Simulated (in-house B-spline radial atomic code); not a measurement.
**Ra¹⁰⁺: density, ELF and screening along the radius**

How do the shells of Ra¹⁰⁺ show in real space, and how much do the settings move them?

Program: in-house B-spline radial atomic code version 1. Level of theory: several methods, spin-polarised, as named in each step; spherical all-electron atom at the radial basis limit. These are calculated values, not measurements, unless marked.

## (1) The system

| Item | Value |
| --- | --- |
| element | radium (Z = 88) |
| charge | +10 |
| electrons | 78 |
| configuration | [Xe] 4f14 5d10 |
| nucleus | point (non-relativistic runs) or finite (X2C runs) |

Outer shells as boxes (Hund's rule):

[Xe] 4f14 5d10
```
[Xe] core
4f [↑↓][↑↓][↑↓][↑↓][↑↓][↑↓][↑↓]
5d [↑↓][↑↓][↑↓][↑↓][↑↓]
```

Where spins are not typed, each open shell is filled with up spins first.

## (2) PBEsol, X2C, [Xe] 4f14 5d10

Settings of the run:

```ini
Z = 88
electrons = 78.0
configuration = [Xe] 4f14 5d10
hamiltonian = x2c
method = pbesol
spin_polarised = True
nucleus = fermi
rms_radius = 5.7211
mass_number = 226
atomic_mass = 226.025408186
speed_of_light = 137.035999084
```

Launch:

```sh
python run_scf.py task.json out
```

task.json lists these runs, among others, and the program works through them in turn.

From the run's result record (rounded, not every field):

```text
{
  "status": "converged",
  "scf [iteration, energy, orbital gradient]": [
    [1, -24934.6391252, 1.25],
    [2, -24945.8609801, 0.54],
    [3, -24950.3453769, 0.128],
    [4, -24950.5155101, 0.0396],
    [5, -24950.5340841, 0.0134],
    [6, -24950.5361669, 0.00145],
    [7, -24950.5362038, 0.000502],
    [8, -24950.5362073, 4.23e-06],
    [9, -24950.5362073, 2.94e-07]
  ],
  "energy [hartree]": {"total": -24950.5362073, "kinetic": 29895.7792728, "nuclear": -63465.0481442, "coulomb": 9055.30180703, "xc": -436.569142922},
  "orbitals [hartree, bohr; up spins, the down spins are equal]": [
    ["name", "occ", "eps", "<r>", "<r^2>", "<1/r>", "r_max"],
    ["1s up", 1.0, -3814.5078, 0.013656, 0.00026742, 129.42, 0.0077327],
    ["2s up", 1.0, -704.91032, 0.060248, 0.0043714, 30.776, 0.051465],
    ["2p up", 3.0, -599.07416, 0.055623, 0.0038066, 23.342, 0.042833],
    ["3s up", 1.0, -178.60835, 0.15726, 0.028453, 10.928, 0.14612],
    ["3p up", 3.0, -148.69959, 0.16003, 0.029826, 8.9864, 0.1471],
    ["3d up", 5.0, -119.11314, 0.14622, 0.025009, 8.194, 0.12029],
    ["4s up", 1.0, -47.510777, 0.34388, 0.13364, 4.5849, 0.32662],
    ["4p up", 3.0, -37.648421, 0.36731, 0.1534, 3.8861, 0.34568],
    ["4d up", 5.0, -26.599439, 0.38416, 0.17007, 3.4553, 0.35071],
    ["5s up", 1.0, -13.685129, 0.72923, 0.5943, 1.9728, 0.68874],
    ["5p up", 3.0, -10.687285, 0.81525, 0.74506, 1.6696, 0.76121],
    ["4f up", 7.0, -14.900218, 0.38725, 0.17668, 3.0892, 0.30786],
    ["5d up", 5.0, -7.2492536, 0.96101, 1.0432, 1.3692, 0.87292]
  ],
  "sum_r [bohr^k]": {"-1": 756.1077, "1": 31.33312, "2": 21.97141},
  "radius_at_0.001 [bohr]": 2.29,
  "radius_enclosing_fraction [bohr]": {"0.5": 0.3086, "0.9": 0.9196, "0.99": 1.48},
  "slater [hartree]": {
    "F0(5p up,5p up)": 1.1007,
    "F2(5p up,5p up)": 0.59494,
    "F0(5p up,5p down)": 1.1007,
    "F2(5p up,5p down)": 0.59494,
    "F0(5p up,5d up)": 1.0053,
    "F2(5p up,5d up)": 0.52597,
    "G1(5p up,5d up)": 0.65278,
    "G3(5p up,5d up)": 0.41204,
    "F0(5p up,5d down)": 1.0053,
    "F2(5p up,5d down)": 0.52597,
    "F0(5p down,5p down)": 1.1007,
    "F2(5p down,5p down)": 0.59494,
    "F0(5p down,5d up)": 1.0053,
    "F2(5p down,5d up)": 0.52597,
    "F0(5p down,5d down)": 1.0053,
    "F2(5p down,5d down)": 0.52597,
    "G1(5p down,5d down)": 0.65278,
    "G3(5p down,5d down)": 0.41204,
    "F0(5d up,5d up)": 0.93459,
    "F2(5d up,5d up)": 0.49886,
    "F4(5d up,5d up)": 0.34022,
    "F0(5d up,5d down)": 0.93459,
    "F2(5d up,5d down)": 0.49886,
    "F4(5d up,5d down)": 0.34022,
    "F0(5d down,5d down)": 0.93459,
    "F2(5d down,5d down)": 0.49886,
    "F4(5d down,5d down)": 0.34022
  }
}
```

Run time: 0.3 s. Hardware: 1 thread, shared host.

radius_at_0.001 is where the density falls to 0.001 electrons per bohr³.

Fields along the radius, from the same record (one point in 2):

```tsv
r (bohr)	4πr²n (1/bohr)	ELF	screened charge r·V (e)	reduced gradient s
0.00264	77.95	0.9987	86.09	0.7391
0.00397	105.2	0.9965	85.21	0.6959
0.00597	127.1	0.9866	83.97	0.7030
0.00899	132.0	0.9221	82.25	0.7512
0.0135	117.9	0.5946	79.92	0.7605
0.0204	111.2	0.3169	76.70	0.4980
0.0306	143.6	0.5702	72.41	0.2808
0.0461	170.3	0.7359	66.81	0.3982
0.0693	138.5	0.4044	59.98	0.4458
0.104	150.9	0.5381	51.77	0.2038
0.157	141.0	0.6388	42.49	0.4300
0.236	96.80	0.3377	33.03	0.2096
0.355	107.5	0.7188	23.83	0.3306
0.535	45.00	0.3211	17.09	0.5392
0.805	30.96	0.6836	12.48	0.3766
1.21	10.89	0.5503	10.36	1.018
1.82	0.7493	0.04630	10.01	3.706
2.74	0.005293	0.0001091	10.00	27.49
```

## (3) SCAN, X2C, [Xe] 4f14 5d10

Changes to the settings of step 2:

```diff
@@ -4,3 +4,3 @@
 hamiltonian = x2c
-method = pbesol
+method = scan,scan
 spin_polarised = True
```

Results of the run:

```text
{
  "status": "converged",
  "iterations": 8,
  "energy [hartree]": {"total": -24958.3230759, "kinetic": 29906.2034673, "nuclear": -63477.1082033, "coulomb": 9057.07911727, "xc": -444.497457206},
  "orbitals [hartree, bohr; up spins, the down spins are equal]": [
    ["name", "occ", "eps", "<r>"],
    ["1s up", 1.0, -3819.9455, 0.013653],
    ["2s up", 1.0, -707.01367, 0.060207],
    ["2p up", 3.0, -600.56532, 0.055615],
    ["3s up", 1.0, -179.66941, 0.15708],
    ["3p up", 3.0, -149.4547, 0.15994],
    ["3d up", 5.0, -119.54913, 0.14629],
    ["4s up", 1.0, -48.064678, 0.34358],
    ["4p up", 3.0, -38.064218, 0.36683],
    ["4d up", 5.0, -26.8284, 0.38395],
    ["5s up", 1.0, -13.823648, 0.73184],
    ["5p up", 3.0, -10.80003, 0.81618],
    ["4f up", 7.0, -14.974211, 0.38731],
    ["5d up", 5.0, -7.2829725, 0.95856]
  ],
  "sum_r [bohr^k]": {"-1": 756.253, "1": 31.31437, "2": 21.92644}
}
```

Wall time 0.48 s (1 thread, shared host).

Meta-GGA runs start from a PBE run whose iterations are not counted.

The record's radial tables, every 4th point:

```tsv
r (bohr)	4πr²n (1/bohr)	ELF	screened charge r·V (e)	reduced gradient s
0.00264	77.99	0.9987	86.09	0.7387
0.00597	127.2	0.9866	83.97	0.7029
0.0135	117.9	0.5942	79.92	0.7610
0.0306	143.7	0.5704	72.41	0.2800
0.0692	138.5	0.4046	60.00	0.4466
0.157	141.0	0.6394	42.49	0.4315
0.355	107.9	0.7208	23.82	0.3308
0.803	31.11	0.6847	12.50	0.3709
1.82	0.7312	0.04489	10.01	3.781
```

## (4) Hartree-Fock, X2C, [Kr] 4d9 4f14 5s2 5p6 5d10 6f1

Settings of the run:

```ini
Z = 88
electrons = 78.0
configuration = [Kr] 4d9 4f14 5s2 5p6 5d10 6f1
hamiltonian = x2c
method = hf
spin_polarised = True
nucleus = fermi
rms_radius = 5.7211
mass_number = 226
atomic_mass = 226.025408186
speed_of_light = 137.035999084
```

Results of the run:

```text
{
  "status": "converged",
  "iterations": 10,
  "energy [hartree]": {"total": -24925.4395171, "kinetic": 29870.2245328, "nuclear": -63330.5261265, "coulomb": 8967.59949533, "exact_exchange": -432.73741872},
  "orbitals [hartree, bohr; first row names the columns]": [
    ["name", "occ", "eps", "<r>"],
    ["1s up", 1.0, -3847.7301, 0.013646],
    ["1s down", 1.0, -3847.7279, 0.013646],
    ["2s up", 1.0, -718.62518, 0.060184],
    ["2s down", 1.0, -718.54892, 0.060182],
    ["2p up", 3.0, -610.69012, 0.055625],
    ["2p down", 3.0, -610.60843, 0.055621],
    ["3s up", 1.0, -185.93136, 0.15692],
    ["3s down", 1.0, -185.89381, 0.15689],
    ["3p up", 3.0, -155.04941, 0.1598],
    ["3p down", 3.0, -155.00506, 0.15976],
    ["3d up", 5.0, -124.47383, 0.1462],
    ["3d down", 5.0, -124.38367, 0.14637],
    ["4s up", 1.0, -51.80629, 0.34259],
    ["4s down", 1.0, -51.556218, 0.34262],
    ["4p up", 3.0, -41.452709, 0.36477],
    ["4p down", 3.0, -41.156646, 0.36499],
    ["4d up", 5.0, -29.751464, 0.38034],
    ["4d down", 4.0, -29.599061, 0.38288],
    ["4f up", 7.0, -17.265672, 0.38167],
    ["4f down", 7.0, -17.089309, 0.38206],
    ["5s up", 1.0, -15.490443, 0.72721],
    ["5s down", 1.0, -15.445833, 0.72824],
    ["5p up", 3.0, -12.208206, 0.80465],
    ["5p down", 3.0, -12.169957, 0.80601],
    ["5d up", 5.0, -8.2369306, 0.93385],
    ["5d down", 5.0, -8.2018212, 0.93466],
    ["6f up", 1.0, -2.6799808, 2.5786]
  ],
  "sum_r [bohr^k]": {"-1": 754.5578, "1": 33.07917, "2": 28.45353}
}
```

Wall time 0.57 s (1 thread, shared host).

Fields along the radius, from the same record (one point in 4):

```tsv
r (bohr)	4πr²n (1/bohr)	ELF	screened charge r·V (e)	reduced gradient s	4πr²(n↑−n↓)
0.00339	94.71	0.9977	85.59	0.7057	-0.00007
0.00836	132.8	0.9444	82.61	0.7411	0.0002064
0.0206	111.5	0.3166	76.64	0.4888	0.01507
0.0507	166.2	0.7009	65.41	0.4399	0.4550
0.125	162.0	0.6926	47.85	0.2715	0.8049
0.307	112.4	0.6674	27.30	0.2162	3.173
0.757	33.14	0.6450	13.49	0.3293	0.3696
1.86	0.6368	0.002495	10.28	2.447	0.1665
4.59	0.02846	0.001307	10.00	9.565	0.02846
```

## (5) LDA (VWN5), non-rel., [Kr] 4d9 4f14 5s2 5p6 5d10 6d1

Settings of the run:

```ini
Z = 88
electrons = 78.0
configuration = [Kr] 4d9 4f14 5s2 5p6 5d10 6d1
hamiltonian = nr
method = lda,vwn
spin_polarised = True
```

Results of the run:

```text
{
  "status": "converged",
  "iterations": 9,
  "energy [hartree]": {"total": -23041.8746556, "kinetic": 23035.3900102, "nuclear": -54271.024443, "coulomb": 8583.12643299, "xc": -389.366655711},
  "orbitals [hartree, bohr; first row names the columns]": [
    ["name", "occ", "eps", "<r>"],
    ["1s up", 1.0, -3368.9723, 0.017197],
    ["1s down", 1.0, -3368.9699, 0.017197],
    ["2s up", 1.0, -583.28665, 0.072097],
    ["2s down", 1.0, -583.24537, 0.072097],
    ["2p up", 3.0, -563.71505, 0.060818],
    ["2p down", 3.0, -563.6815, 0.060816],
    ["3s up", 1.0, -148.63154, 0.1802],
    ["3s down", 1.0, -148.60771, 0.18018],
    ["3p up", 3.0, -139.13328, 0.17105],
    ["3p down", 3.0, -139.10974, 0.17104],
    ["3d up", 5.0, -121.35301, 0.14848],
    ["3d down", 5.0, -121.32144, 0.14848],
    ["4s up", 1.0, -40.290167, 0.38696],
    ["4s down", 1.0, -40.229189, 0.38704],
    ["4p up", 3.0, -35.98469, 0.38711],
    ["4p down", 3.0, -35.923701, 0.38721],
    ["4d up", 5.0, -27.973826, 0.38504],
    ["4d down", 4.0, -27.9122, 0.38518],
    ["4f up", 7.0, -16.946945, 0.37588],
    ["4f down", 7.0, -16.892769, 0.37602],
    ["5s up", 1.0, -12.262024, 0.80362],
    ["5s down", 1.0, -12.244926, 0.80401],
    ["5p up", 3.0, -10.628192, 0.83951],
    ["5p down", 3.0, -10.612003, 0.83979],
    ["5d up", 5.0, -7.787962, 0.93418],
    ["5d down", 5.0, -7.772086, 0.93362],
    ["6d up", 1.0, -3.7028336, 1.942]
  ],
  "sum_r [bohr^k]": {"-1": 616.7162, "1": 33.16761, "2": 25.98977}
}
```

It took 0.21 s on 1 thread, shared host.

Fields along the radius, from the same record (one point in 4):

```tsv
r (bohr)	4πr²n (1/bohr)	ELF	screened charge r·V (e)	reduced gradient s	4πr²(n↑−n↓)
0.00316	35.31	0.9982	86.08	0.4324	-0.00002
0.00759	94.42	0.9856	83.56	0.5449	-0.00001
0.0182	108.0	0.5333	78.40	0.6651	0.005348
0.0439	154.3	0.6809	68.44	0.2968	0.2496
0.105	142.8	0.4573	52.43	0.2332	1.203
0.253	99.32	0.3731	32.14	0.2045	1.751
0.609	34.86	0.2673	16.10	0.3974	0.8861
1.46	4.173	0.1438	10.32	1.565	0.4129
3.52	0.02929	0.003766	10.00	10.43	0.02926
```

## (6) Hartree-Fock, non-rel., [Xe] 4f14 5d9 6f1

Settings of the run:

```ini
Z = 88
electrons = 78.0
configuration = [Xe] 4f14 5d9 6f1
hamiltonian = nr
method = hf
spin_polarised = True
```

Results of the run:

```text
{
  "status": "converged",
  "iterations": 10,
  "energy [hartree]": {"total": -23066.8856614, "kinetic": 23066.8856377, "nuclear": -54361.6483521, "coulomb": 8624.23167554, "exact_exchange": -396.354622542},
  "orbitals [hartree, bohr; first row names the columns]": [
    ["name", "occ", "eps", "<r>"],
    ["1s up", 1.0, -3394.2386, 0.017189],
    ["1s down", 1.0, -3394.2382, 0.017189],
    ["2s up", 1.0, -592.99972, 0.072039],
    ["2s down", 1.0, -592.98434, 0.072038],
    ["2p up", 3.0, -572.20765, 0.060845],
    ["2p down", 3.0, -572.19236, 0.060844],
    ["3s up", 1.0, -153.07642, 0.17986],
    ["3s down", 1.0, -153.06572, 0.17985],
    ["3p up", 3.0, -143.00819, 0.17097],
    ["3p down", 3.0, -142.99772, 0.17096],
    ["3d up", 5.0, -124.45217, 0.14864],
    ["3d down", 5.0, -124.43589, 0.14864],
    ["4s up", 1.0, -42.492418, 0.38605],
    ["4s down", 1.0, -42.478207, 0.38602],
    ["4p up", 3.0, -37.877217, 0.38679],
    ["4p down", 3.0, -37.860651, 0.38676],
    ["4d up", 5.0, -29.363499, 0.38555],
    ["4d down", 5.0, -29.337045, 0.386],
    ["5s up", 1.0, -13.238111, 0.81453],
    ["5s down", 1.0, -13.123856, 0.81414],
    ["5p up", 3.0, -11.425002, 0.85079],
    ["5p down", 3.0, -11.287062, 0.85095],
    ["4f up", 7.0, -17.597058, 0.37893],
    ["4f down", 7.0, -17.579128, 0.37872],
    ["5d up", 5.0, -8.2139975, 0.94481],
    ["5d down", 4.0, -8.1404343, 0.94641],
    ["6f up", 1.0, -2.6973639, 2.565]
  ],
  "sum_r [bohr^k]": {"-1": 617.746, "1": 33.478, "2": 28.74884}
}
```

Run time: 0.43 s. Hardware: 1 thread, shared host.

The record's radial tables, every 4th point:

```tsv
r (bohr)	4πr²n (1/bohr)	ELF	screened charge r·V (e)	reduced gradient s	4πr²(n↑−n↓)
0.00339	39.08	0.9980	85.94	0.4378	-0.0001088
0.00834	100.4	0.9799	83.15	0.5641	-0.0002545
0.0205	105.7	0.4157	77.38	0.6155	0.001341
0.0506	161.8	0.7109	66.20	0.3483	0.07365
0.124	154.1	0.6122	48.61	0.2407	0.1471
0.306	111.4	0.6261	27.54	0.1865	0.4963
0.754	31.17	0.5857	13.64	0.2953	1.518
1.86	0.6775	0.002995	10.28	2.406	0.2303
4.57	0.02792	0.001267	10.00	9.657	0.02792
```

## (7) Results

| run | total energy (hartree) | highest level (eV) | radius holding 50 / 90 / 99 % (bohr) | radius at n = 0.001 (bohr) | ELF minima on the full grid (bohr) |
| --- | --- | --- | --- | --- | --- |
| PBEsol, X2C, [Xe] 4f14 5d10 | -24950.5362 | -197.26 | 0.309 / 0.920 / 1.48 | 2.29 | 0.020, 0.085, 0.24, 0.54 |
| SCAN, X2C, [Xe] 4f14 5d10 | -24958.3231 | -198.18 | 0.309 / 0.919 / 1.48 | 2.28 | 0.020, 0.085, 0.24, 0.53 |
| Hartree-Fock, X2C, [Kr] 4d9 4f14 5s2 5p6 5d10 6f1 | -24925.4395 | -72.926 | 0.309 / 0.938 / 2.13 | 3.73 | 0.021, 0.080, 0.20, 0.60, 1.9 |
| LDA (VWN5), non-rel., [Kr] 4d9 4f14 5s2 5p6 5d10 6d1 | -23041.8747 | -100.76 | 0.316 / 0.958 / 1.78 | 3.05 | 0.023, 0.085, 0.25, 0.61, 1.8 |
| Hartree-Fock, non-rel., [Xe] 4f14 5d9 6f1 | -23066.8857 | -73.399 | 0.315 / 0.951 / 2.13 | 3.71 | 0.026, 0.099, 0.24, 0.60, 1.9 |

What this shows: In the first run ELF has 4 minima on the grid, which mark the borders between shells. On the record's full grid the screened charge (r times the electrostatic potential) falls from 87.8 near the nucleus to 10.00 at 3.4 bohr; far out it tends to the net charge, 10. The radius that holds 99 % of the electrons runs from 1.48 bohr (SCAN, X2C, [Xe] 4f14 5d10) to 2.13 bohr (Hartree-Fock, X2C, [Kr] 4d9 4f14 5s2 5p6 5d10 6f1). The grid is coarse (about 23 % a step), so the places of minima are rough. For X2C runs ELF uses the non-relativistic kinetic energy density, and the fields carry no picture-change correction.
